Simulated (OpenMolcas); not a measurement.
# BPH3F3 (SMILES [BH3-][P+](F)(F)F) at RPBE/ANO-L-VTZP (RICD fitting), part 2 of 2

OpenMolcas 26.06.

## Step 3: The doublet cation at the same level

coord.xyz

```xyz
8

B     -0.083970     1.003810     0.527130
P      0.054140    -0.646920    -0.340200
F      0.307070    -1.992980     0.458020
F     -1.130450    -1.236380    -1.213750
F      1.170780    -0.931760    -1.428850
H     -1.002970     0.881620     1.259750
H     -0.266410     1.783920    -0.341500
H      0.951810     1.138690     1.079400
```

job.inp

```
* BF3H3P Kohn-Sham DFT
>>> EXPORT MOLCAS_PRINT=2

&GATEWAY
 Coord=coord.xyz
 Basis=ANO-L-VTZP
 Group=NoSym
 RICD

&SEWARD
 GridInput
 Grid=UltraFine
 End of Grid

&SCF
 UHF
 Charge=1
 Spin=2
 KSDFT=2
 1.0 GGA_X_RPBE
 1.0 GGA_C_PBE
 PrOrbitals=1 1
```

Run with:

```
$ export MOLCAS_MEM=1860
$ pymolcas job.inp > job.log
```

What it wrote:

```text
--- Start Module: gateway ---

                                              &GATEWAY

                       available to each process: 1.9 GB of memory, 1 thread

++    Symmetry information:
      ---------------------

                    Character Table for C1

                             E
                    a        1  x, y, xy, Rz, z, xz, Ry, yz, Rx, I
--

++    Basis set information:
      ----------------------

      Basis set label: B.ANO-L...4S3P2D1F.

      Electronic valence basis set:
      ------------------
      Associated Effective Charge   5.000000 au
      Associated Actual Charge      5.000000 au
      Nuclear Model: Point charge

      Shell  nPrim  nBasis  Cartesian Spherical Contaminant
         s      14       4        X
         p       9       3        X
         d       4       2                 X
         f       3       1                 X

      Basis set label: P.ANO-L...5S4P2D1F.

      Electronic valence basis set:
      ------------------
      Associated Effective Charge  15.000000 au
      Associated Actual Charge     15.000000 au
      Nuclear Model: Point charge

      Shell  nPrim  nBasis  Cartesian Spherical Contaminant
         s      17       5        X
         p      12       4        X
         d       5       2                 X
         f       4       1                 X

      Basis set label: F.ANO-L...4S3P2D1F.

      Electronic valence basis set:
      ------------------
      Associated Effective Charge   9.000000 au
      Associated Actual Charge      9.000000 au
      Nuclear Model: Point charge

      Shell  nPrim  nBasis  Cartesian Spherical Contaminant
         s      14       4        X
         p       9       3        X
         d       4       2                 X
         f       3       1                 X

      Basis set label: H.ANO-L...3S2P1D.

      Electronic valence basis set:
      ------------------
      Associated Effective Charge   1.000000 au
      Associated Actual Charge      1.000000 au
      Nuclear Model: Point charge

      Shell  nPrim  nBasis  Cartesian Spherical Contaminant
         s       8       3        X
         p       4       2        X
         d       3       1                 X
--

++    Molecular structure info:
      -------------------------

                    ************************************************
                    **** Cartesian Coordinates / bohr, angstrom ****
                    ************************************************

     Center  Label                x              y              z                     x              y              z
        1      B1              -0.158680       1.896926       0.996131             -0.083970       1.003810       0.527130
        2      P2               0.102310      -1.222502      -0.642885              0.054140      -0.646920      -0.340200
        3      F3               0.580278      -3.766186       0.865532              0.307070      -1.992980       0.458020
[... 4 lines of this table left out ...]
        8      H8               1.798660       2.151812       2.039770              0.951810       1.138690       1.079400

                    ***************************************
                    *    InterNuclear Distances / bohr    *
                    ***************************************

               1 B1            2 P2            3 F3            4 F4            5 F5            6 H6
    1 B1       0.000000
    2 P2       3.533457        0.000000
    3 F3       5.712614        2.995682        0.000000
    4 F4       5.714425        2.996158        4.405017        0.000000
    5 F5       5.715191        2.995784        4.404506        4.405422        0.000000
    6 H6       2.232936        4.634168        6.158971        6.158413        7.377706        0.000000
    7 H7       2.233057        4.633390        7.375523        6.161086        6.159105        3.741785
    8 H8       2.232786        4.632520        6.155160        7.376059        6.160052        3.741360

               7 H7            8 H8
    7 H7       0.000000
    8 H8       3.741151        0.000000

                    *******************************************
                    *    InterNuclear Distances / angstrom    *
                    *******************************************

               1 B1            2 P2            3 F3            4 F4            5 F5            6 H6
    1 B1       0.000000
    2 P2       1.869825        0.000000
    3 F3       3.022985        1.585246        0.000000
    4 F4       3.023944        1.585499        2.331035        0.000000
    5 F5       3.024349        1.585300        2.330764        2.331249        0.000000
    6 H6       1.181619        2.452296        3.259187        3.258892        3.904114        0.000000
    7 H7       1.181683        2.451884        3.902959        3.260306        3.259258        1.980068
    8 H8       1.181539        2.451424        3.257171        3.903242        3.259759        1.979842

               7 H7            8 H8
    7 H7       0.000000
    8 H8       1.979732        0.000000

[... 68 lines left out ...]
      Nuclear repulsion energy =  264.86216035
[... 69 lines left out ...]
++ Convergence information
                               UHF [...]      iterations: Energy and convergence statistics
[... 36 lines left out ...]
       Convergence after  33 Iterations
[... 3 lines left out ...]
 *                                             SCF/KS-DFT Program, Final results                                             *
 *                                                       Final Results                                                       *
[... 151 lines left out ...]
      Title: Natural orbitals
[... 7 lines left out ...]
          Orbital           11        12        13        14        15        16        17        18        19        20
          Energy           -2.6315   -0.6750   -0.8954   -0.7897   -1.3328   -1.1644   -0.6935   -0.8711   -0.6744   -0.6585
          Occ. No.          2.0000    2.0000    2.0000    2.0000    2.0000    2.0000    2.0000    2.0000    2.0000    2.0000

          Orbital           21        22        23        24        25        26        27        28        29        30
          Energy           -0.6780   -0.7072   -0.5973   -0.6913   -0.5991    0.1072   -0.0168   -0.0272    0.0495    0.2219
          Occ. No.          1.9999    1.9996    1.9994    1.9990    1.0000    0.0010    0.0006    0.0004    0.0001    0.0000

          Orbital           31        32        33        34        35        36        37        38        39        40
          Energy            0.1789    0.4358    0.3034    1.4954    1.8388    0.8384    0.8045    1.4847    1.6847    1.7393
          Occ. No.          0.0000    0.0000    0.0000    0.0000    0.0000    0.0000    0.0000    0.0000    0.0000    0.0000

          Orbital           41        42        43        44        45        46        47        48        49        50
          Energy            1.7052    1.0957    4.4680    3.8151    1.4894    1.4993    4.2002    1.3014    2.6228    0.4516
          Occ. No.          0.0000    0.0000    0.0000    0.0000    0.0000    0.0000    0.0000    0.0000    0.0000    0.0000

          Orbital           51        52        53        54        55        56        57        58        59        60
          Energy            0.4165    0.7335    4.3440    0.0790    0.1437    1.1077    0.9375    1.0281   -0.0509    0.2006
          Occ. No.          0.0000    0.0000    0.0000    0.0000    0.0000    0.0000    0.0000    0.0000    0.0000    0.0000

          Orbital           61        62        63        64        65        66        67        68        69        70
          Energy            0.8648    0.0222    0.2883    0.2849    0.4861    0.0962    0.0080    1.9984    0.4902    3.2733
          Occ. No.          0.0000    0.0000    0.0000    0.0000    0.0000    0.0000    0.0000    0.0000    0.0000    0.0000

          Orbital           71        72        73        74        75        76        77        78        79        80
          Energy            0.4723    4.0696    0.8219    0.1068    0.2475    1.2547    0.6488    3.6136    1.8766    1.7881
          Occ. No.          0.0000    0.0000    0.0000    0.0000    0.0000    0.0000    0.0000    0.0000    0.0000    0.0000

          Orbital           81        82        83        84        85        86        87        88        89        90
          Energy            0.4084    3.5246    0.4754    0.4561    0.2093    1.0910    0.3085    6.0144    1.0938    2.3521
          Occ. No.          0.0000    0.0000    0.0000    0.0000    0.0000    0.0000    0.0000    0.0000    0.0000    0.0000

          Orbital           91        92        93        94        95        96        97        98        99       100
          Energy            0.3809    2.6527    1.3005    1.8495    0.7208    0.4185    1.0220    4.3437    0.4377    3.7104
          Occ. No.          0.0000    0.0000    0.0000    0.0000    0.0000    0.0000    0.0000    0.0000    0.0000    0.0000

          Orbital          101       102       103       104       105       106       107       108       109       110
          Energy            0.5046    4.9211    4.5610    2.5062    1.3634    4.6574    1.8492    4.7950    1.3517    0.7418
          Occ. No.          0.0000    0.0000    0.0000    0.0000    0.0000    0.0000    0.0000    0.0000    0.0000    0.0000

          Orbital          111       112       113       114       115       116       117       118       119       120
          Energy            1.9112    0.7057    3.1613    1.4849    4.0672    3.3134    0.4449    6.1998    1.9462    5.8980
          Occ. No.          0.0000    0.0000    0.0000    0.0000    0.0000    0.0000    0.0000    0.0000    0.0000    0.0000

          Orbital          121       122       123       124       125       126       127       128       129       130
          Energy            2.9338    4.7002    5.2184    4.8733    4.6000    4.7302    1.0254    1.2562    4.7915    5.3042
          Occ. No.          0.0000    0.0000    0.0000    0.0000    0.0000    0.0000    0.0000    0.0000    0.0000    0.0000

          Orbital          131       132       133       134       135       136       137       138       139       140
          Energy            2.2857    3.5213    3.5458    2.8375    1.8039    0.6540    0.2675    3.0371    4.8791    0.8106
          Occ. No.          0.0000    0.0000    0.0000    0.0000    0.0000    0.0000    0.0000    0.0000    0.0000    0.0000

          Orbital          141       142       143       144       145       146       147       148       149       150
          Energy            3.5062    0.3536    2.4054    2.6283    2.6255    1.0573    6.2657    1.7086    5.7456    5.9790
          Occ. No.          0.0000    0.0000    0.0000    0.0000    0.0000    0.0000    0.0000    0.0000    0.0000    0.0000

          Orbital          151       152       153       154       155       156       157       158       159       160
          Energy            4.6635    2.6906    4.6760    6.0168    2.3894    2.8388    3.9794    1.7222    5.9430    5.1415
          Occ. No.          0.0000    0.0000    0.0000    0.0000    0.0000    0.0000    0.0000    0.0000    0.0000    0.0000

          Orbital          161       162       163       164       165       166       167       168       169       170
          Energy            3.3435    2.7422    1.1444    2.5221    3.4671    5.3851    1.3213    2.4207    0.1951    3.4868
          Occ. No.          0.0000    0.0000    0.0000    0.0000    0.0000    0.0000    0.0000    0.0000    0.0000    0.0000

          Orbital          171       172       173       174       175       176       177
          Energy            3.0455    4.7573    1.9906    4.5287    0.8069    2.6835    6.1044
          Occ. No.          0.0000    0.0000    0.0000    0.0000    0.0000    0.0000    0.0000

--

++    Molecular properties:
      ---------------------

      Charge (e):
                      =    1.0000
      Dipole Moment (debye):
      Origin of the operator (angstrom)=    0.0689   -0.8255   -0.4336
                   X= -4.7139E-01               Y=  5.4167E+00               Z=  2.6049E+00           Total=  6.0290E+00
      Center of Charge (angstrom)
                     X=   -0.02919544               Y=    0.30219152               Z=    0.10877016
      Quadrupole Moment (debye*angstrom):
      Origin of the operator (angstrom)=    0.0689   -0.8255   -0.4336
                  XX= -3.0814E+01              XY= -8.7851E-01              XZ= -2.4623E-01              YY= -2.1219E+01
                  YZ=  4.3041E+00              ZZ= -2.7443E+01
      In traceless form (debye*angstrom)
                  XX= -6.4831E+00              XY= -1.3178E+00              XZ= -3.6934E-01              YY=  7.9096E+00
                  YZ=  6.4562E+00              ZZ= -1.4264E+00
--

--- Stop Module: scf /rc=_RC_ALL_IS_WELL_ ---
--- Module scf spent 8 minutes 25 seconds ---

.##################.
.# Happy landing! #.
.##################.

    Timing: Wall=522.18 User=483.64 System=38.35
```

Wall time 8.7 min (1 thread of Arm Neoverse V1, shared host); peak memory 0.48 GiB.

## Step 4: What came out

This closing draws on all 2 parts.

Level: RPBE/ANO-L-VTZP (RICD fitting).

| quantity | value |
| --- | --- |
| singlet BPH3F3: total energy | -667.72977 Eh |
| singlet BPH3F3: dipole moment | 0.57 D |
| singlet BPH3F3: HOMO energy | -8.64 eV |
| singlet BPH3F3: LUMO energy | -1.74 eV |
| singlet BPH3F3: HOMO–LUMO gap | 6.91 eV |
| doublet cation: total energy | -667.28079 Eh |
| doublet cation: HOMO energy (highest over α and β) | -15.84 eV |
| doublet cation: LUMO energy (lowest over α and β) | -15.65 eV |
| doublet cation: ⟨S²⟩ | 0.754 |
| vertical ionisation energy (to the doublet cation) | 12.217 eV |

In words: Removing an electron at fixed nuclei costs 12.22 eV (282 kcal/mol). The negative HOMO energy of the first species, 8.64 eV, lies 3.58 eV below that difference.
